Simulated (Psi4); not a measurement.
# C2H3AlF2 (SMILES C=[CH][Al]([F])[F]) at BHLYP/def2-SVP

Aim: the energy change on altering one bond length of C2H3AlF2 at BHLYP/def2-SVP, from 2 runs. 

Program for the calculation: Psi4 1.11.

2 further runs of the same task are left out: 2 set aside as unsound or not needed. Runs told in other sessions of the task aren't counted.

## 1. Starting point

C2H3AlF2 has 8 atoms, charge 0, and is taken as a singlet. As SMILES, `C=[CH][Al]([F])[F]`. The coordinates come from a PBE0-D4/def2-TZVP relaxation.

Bond lengths: C1–C2 1.335 Å, C2–Al3 1.916 Å, Al3–F4 1.642 Å, Al3–F5 1.643 Å, C1–H6 1.087 Å, C1–H7 1.088 Å, C2–H8 1.089 Å. Angles: C1–C2–Al3 120.5°, C2–Al3–F4 122.8°, C2–Al3–F5 119.7°, F4–Al3–F5 117.5°, C1–C2–H8 117.7°, Al3–C2–H8 121.8°, C2–C1–H6 122.1°, C2–C1–H7 122.3°, H6–C1–H7 115.6°.

## 2. Energy and gradient at BHLYP/def2-SVP

job.py

```python
import psi4

psi4.set_memory('2200 MB')
psi4.set_num_threads(1)
psi4.set_output_file('c2h3alf2.out', False)

m = psi4.geometry("""
C
C 1 1.334804
Al 2 1.916009 1 120.53667
F 3 1.641763 2 122.79475 1 179.96774
F 3 1.643162 4 117.51078 2 -179.99822
H 1 1.087079 2 122.06927 3 0.01278
H 1 1.088006 6 115.58383 2 -179.98659
H 2 1.088532 1 117.65169 6 -179.99284
symmetry c1
no_reorient
no_com
""")

options = {'basis': 'def2-SVP', 'puream': True, 'e_convergence': 1e-09, 'd_convergence': 1e-08, 'scf_type': 'pk', 'dft_radial_points': 99, 'dft_spherical_points': 590}
psi4.set_options(options)

e, wfn = psi4.gradient('bhhlyp', return_wfn=True)
psi4.oeprop(wfn, 'DIPOLE', 'MULLIKEN_CHARGES', 'QUADRUPOLE')
print('gradient / Eh bohr^-1')
print(e.np.round(6))
print(f'energy = {wfn.energy():.10f} Eh')
```

Command:

```
$ python job.py
```

c2h3alf2.out (excerpt; [...] marks lines left out):

```text
[...]
  Running in c1 symmetry.
[...]
  Nuclear repulsion =  202.225459158216665
[...]
  Multiplicity = 1
[...]
  Nalpha       = 23
  Nbeta        = 23
[...]
    Number of basis functions: 89
[...]
   @RKS iter   1:  -519.61164318795443   -9.26982e-01   8.29329e-03 ADIIS/DIIS
[...]
   @RKS iter  12:  -519.85127274132242   -3.41061e-13   1.67425e-09 DIIS
[...]
    Orbital Energies [Eh]
    ---------------------
    Doubly Occupied:
       1A    -57.001513     2A    -25.267888     3A    -25.267868
       4A    -10.623646     5A    -10.595783     6A     -4.462777
       7A     -2.932145     8A     -2.929093     9A     -2.926232
      10A     -1.282433    11A     -1.273746    12A     -0.876113
      13A     -0.661860    14A     -0.568673    15A     -0.545820
      16A     -0.527366    17A     -0.509887    18A     -0.505087
      19A     -0.489678    20A     -0.484491    21A     -0.480723
      22A     -0.380538    23A     -0.346615
[...]
  @RKS Final Energy:  -519.85127274132242
   => Energetics <=
    Nuclear Repulsion Energy =            202.2254591582166654
    One-Electron Energy =               -1123.1203993969425028
    Two-Electron Energy =                 427.7092348487190634
    DFT Exchange-Correlation Energy =     -26.6655673513155520
    Empirical Dispersion Energy =           0.0000000000000000
    VV10 Nonlocal Energy =                  0.0000000000000000
    Total Energy =                       -519.8512727413224184
[...]
  -Total Gradient:
     Atom            X                  Y                   Z
    ------   -----------------  -----------------  -----------------
       1        0.000020385669    -0.000318064246    -0.000931691789
       2       -0.000007007758     0.002361540577    -0.000443361377
       3        0.000004125332    -0.004071965487     0.001723694709
       4       -0.000000737656     0.000788776735    -0.001973020328
       5       -0.000001725546     0.001881523646     0.000655674916
       6       -0.000006957888     0.000635363960     0.000549354281
       7       -0.000005850329    -0.000555400935     0.000507746510
       8       -0.000002155143    -0.000757013564    -0.000087499535
[...]
 Multipole Moments:
 ------------------------------------------------------------------------------------
     Multipole            Electronic (a.u.)      Nuclear  (a.u.)        Total (a.u.)
 ------------------------------------------------------------------------------------
 L = 1.  Multiply by 2.5417464519 to convert [e a0] to [Debye]
 Dipole X            :          0.0000951           -0.0000593            0.0000358
 Dipole Y            :         -6.1933305            6.9501113            0.7567809
 Dipole Z            :          6.0657396           -6.6322943           -0.5665547
 Magnitude           :                                                    0.9453578
 L = 2.  Multiply by 1.3450342976 to convert [e a0^2] to [Debye ang]
 Quadrupole XX       :        -23.0589994            0.0000427          -23.0589566
 Quadrupole XY       :         -0.0403542            0.0381617           -0.0021925
[...]
  Mulliken Charges: (a.u.)
   Center  Symbol    Alpha    Beta     Spin     Total
       1     C     3.00592  3.00592  0.00000 -0.01184
       2     C     3.18510  3.18510  0.00000 -0.37020
       3    AL     5.93468  5.93468  0.00000  1.13064
       4     F     4.72376  4.72376  0.00000 -0.44753
       5     F     4.72484  4.72484  0.00000 -0.44968
       6     H     0.47347  0.47347  0.00000  0.05306
       7     H     0.47582  0.47582  0.00000  0.04836
       8     H     0.47641  0.47641  0.00000  0.04719
   Total alpha = 23.00000, Total beta = 23.00000, Total charge =  0.00000
```

The script printed:

```text
gradient / Eh bohr^-1
[[ 2.000e-05 -3.180e-04 -9.320e-04]
 [-7.000e-06  2.362e-03 -4.430e-04]
 [ 4.000e-06 -4.072e-03  1.724e-03]
 [-1.000e-06  7.890e-04 -1.973e-03]
 [-2.000e-06  1.882e-03  6.560e-04]
 [-7.000e-06  6.350e-04  5.490e-04]
 [-6.000e-06 -5.550e-04  5.080e-04]
 [-2.000e-06 -7.570e-04 -8.700e-05]]
energy = -519.8512727413 Eh
```

It took 19 s on 1 thread of Intel Xeon Platinum 8488C (Sapphire Rapids), shared host; peak memory 1.2 GiB.

## 3. The distorted shape

job.json

```json
{
  "schema_name": "qcschema_input",
  "schema_version": 1,
  "molecule": {
    "schema_name": "qcschema_molecule",
    "schema_version": 2,
    "symbols": ["C", "C", "Al", "F", "F", "H", "H", "H"],
    "geometry": [0.33506545, -0.88322964, 2.62010149, -0.9376651, -1.96169634, 0.7281077, -1.03668674, -0.41060914, -2.54206336, -2.56717593, -1.64516722, -4.94182657, 0.45657484, 2.26977839, -3.01903024, 1.85438825, 1.77388591, 2.26464779, 0.42822895, -1.71489811, 4.49811131, -1.90369309, -3.73577123, 1.11644641],
    "molecular_charge": 0,
    "molecular_multiplicity": 1,
    "fix_symmetry": "c1"
  },
  "driver": "gradient",
  "model": {
    "method": "bhhlyp",
    "basis": "def2-SVP"
  },
  "keywords": {
    "puream": true,
    "e_convergence": 1e-09,
    "d_convergence": 1e-08,
    "scf_type": "pk",
    "dft_radial_points": 99,
    "dft_spherical_points": 590,
    "scf_properties": ["LOWDIN_CHARGES", "MAYER_INDICES", "QUADRUPOLE"]
  }
}
```

Command:

```
$ psi4 --qcschema job.json -n 1 --memory 2200MB
```

stdout (excerpt; [...] marks lines left out):

```text
[...]
  Running in c1 symmetry.
[...]
  Nuclear repulsion =  200.738402436213477
[...]
  Multiplicity = 1
[...]
  Nalpha       = 23
  Nbeta        = 23
[...]
    Number of basis functions: 89
[...]
   @RKS iter   1:  -519.50212869383472   -1.00176e+00   8.53659e-03 DIIS/ADIIS
[...]
   @RKS iter  12:  -519.76942734487500   -3.29692e-12   2.64661e-09 DIIS
[...]
    Orbital Energies [Eh]
    ---------------------
    Doubly Occupied:
       1A    -57.005357     2A    -25.269914     3A    -25.267315
       4A    -10.663275     5A    -10.602070     6A     -4.466185
       7A     -2.935619     8A     -2.932465     9A     -2.929771
      10A     -1.283305    11A     -1.274207    12A     -0.873067
      13A     -0.641334    14A     -0.564800    15A     -0.544859
      16A     -0.526380    17A     -0.510210    18A     -0.505820
      19A     -0.490173    20A     -0.482185    21A     -0.440214
      22A     -0.358928    23A     -0.351824
[...]
  @RKS Final Energy:  -519.76942734487500
   => Energetics <=
    Nuclear Repulsion Energy =            200.7384024362134767
    One-Electron Energy =               -1120.0740354266552004
    Two-Electron Energy =                 426.1603187211060231
    DFT Exchange-Correlation Energy =     -26.5941130755393615
    Empirical Dispersion Energy =           0.0000000000000000
    VV10 Nonlocal Energy =                  0.0000000000000000
    Total Energy =                       -519.7694273448749982
[...]
  -Total Gradient:
     Atom            X                  Y                   Z
    ------   -----------------  -----------------  -----------------
       1       -0.034099352043    -0.065621601558     0.019339530863
       2       -0.008722177161    -0.013963551639    -0.000392426998
       3       -0.001262556190     0.000054961852    -0.004042283196
       4        0.000749636813     0.000447744414     0.001475414619
       5       -0.000118607239    -0.000945645962     0.001444920158
       6        0.049466637851     0.086884397101    -0.012272018606
       7       -0.005838385446    -0.008165814262    -0.002516244099
       8       -0.000159534593     0.001333371922    -0.003033768811
[...]
```

The result, in JSON:

```text
{
 "driver": "gradient",
 "model": {
  "method": "bhhlyp",
  "basis": "def2-SVP"
 },
 "success": true,
 "return_result": [-0.03409935204250407, -0.06562160155781083, 0.019339530862990825, -0.008722177160907688, -0.01396355163857, -0.0003924269983833495, -0.0012625561900868212, 5.496185224813585e-05, -0.0040422831961404, 0.0007496368127265993, 0.00044774441361289385, 0.0014754146185181338, -0.00011860723916512494, -0.0009456459622741581, 0.0014449201577792642, 0.04946663785137418, 0.08688439710113592, -0.012272018606244594, -0.005838385445557639, -0.008165814262310889, -0.002516244099243753, -0.00015953459341491727, 0.0013333719219699447, -0.0030337688105296114],
 "properties": {
  "calcinfo_nbasis": 89,
  "calcinfo_nmo": 89,
  "calcinfo_nalpha": 23,
  "calcinfo_nbeta": 23,
  "calcinfo_natom": 8,
  "nuclear_repulsion_energy": 200.73840243621348,
  "return_energy": -519.769427344875,
  "return_gradient": [-0.03409935204250407, -0.06562160155781083, 0.019339530862990825, -0.008722177160907688, -0.01396355163857, -0.0003924269983833495, -0.0012625561900868212, 5.496185224813585e-05, -0.0040422831961404, 0.0007496368127265993, 0.00044774441361289385, 0.0014754146185181338, -0.00011860723916512494, -0.0009456459622741581, 0.0014449201577792642, 0.04946663785137418, 0.08688439710113592, -0.012272018606244594, -0.005838385445557639, -0.008165814262310889, -0.002516244099243753, -0.00015953459341491727, 0.0013333719219699447, -0.0030337688105296114],
  "scf_one_electron_energy": -1120.0740354266552,
  "scf_two_electron_energy": 426.160318721106,
  "scf_xc_energy": -26.59411307553936,
  "scf_dipole_moment": [-0.011667928764017566, -0.46116687893052144, 0.8444567826061498],
  "scf_total_energy": -519.769427344875,
  "scf_total_gradient": [-0.03409935204250407, -0.06562160155781083, 0.019339530862990825, -0.008722177160907688, -0.01396355163857, -0.0003924269983833495, -0.0012625561900868212, 5.496185224813585e-05, -0.0040422831961404, 0.0007496368127265993, 0.00044774441361289385, 0.0014754146185181338, -0.00011860723916512494, -0.0009456459622741581, 0.0014449201577792642, 0.04946663785137418, 0.08688439710113592, -0.012272018606244594, -0.005838385445557639, -0.008165814262310889, -0.002516244099243753, -0.00015953459341491727, 0.0013333719219699447, -0.0030337688105296114],
  "scf_iterations": 12
 }
}
```

It took 19 s on 1 thread of Intel Xeon Platinum 8488C (Sapphire Rapids), shared host; peak memory 1.2 GiB.

## 4. Results

Level: BHLYP/def2-SVP.

| quantity | value |
| --- | --- |
| first shape: total energy | -519.85127 Eh |
| first shape: dipole moment | 2.40 D |
| first shape: HOMO energy | -9.43 eV |
| first shape: LUMO energy | -0.23 eV |
| first shape: HOMO–LUMO gap | 9.20 eV |
| first shape: largest force on an atom | 0.227 eV/Å |
| distorted shape: total energy | -519.76943 Eh |
| distorted shape: dipole moment | 2.45 D |
| distorted shape: HOMO energy | -9.57 eV |
| distorted shape: LUMO energy | -0.27 eV |
| distorted shape: HOMO–LUMO gap | 9.30 eV |
| distorted shape: largest force on an atom | 5.180 eV/Å |
| energy change with the C1–H6 bond stretched from 1.087 to 1.631 Å | 2.227 eV |

In words: With the C1–H6 bond stretched from 1.087 to 1.631 Å the energy rises by 2.23 eV (215 kJ/mol). The first shape isn't relaxed at this level, so the change isn't measured from a minimum. Mulliken charges (first shape) run from -0.45 on F5 to +1.13 on Al3.
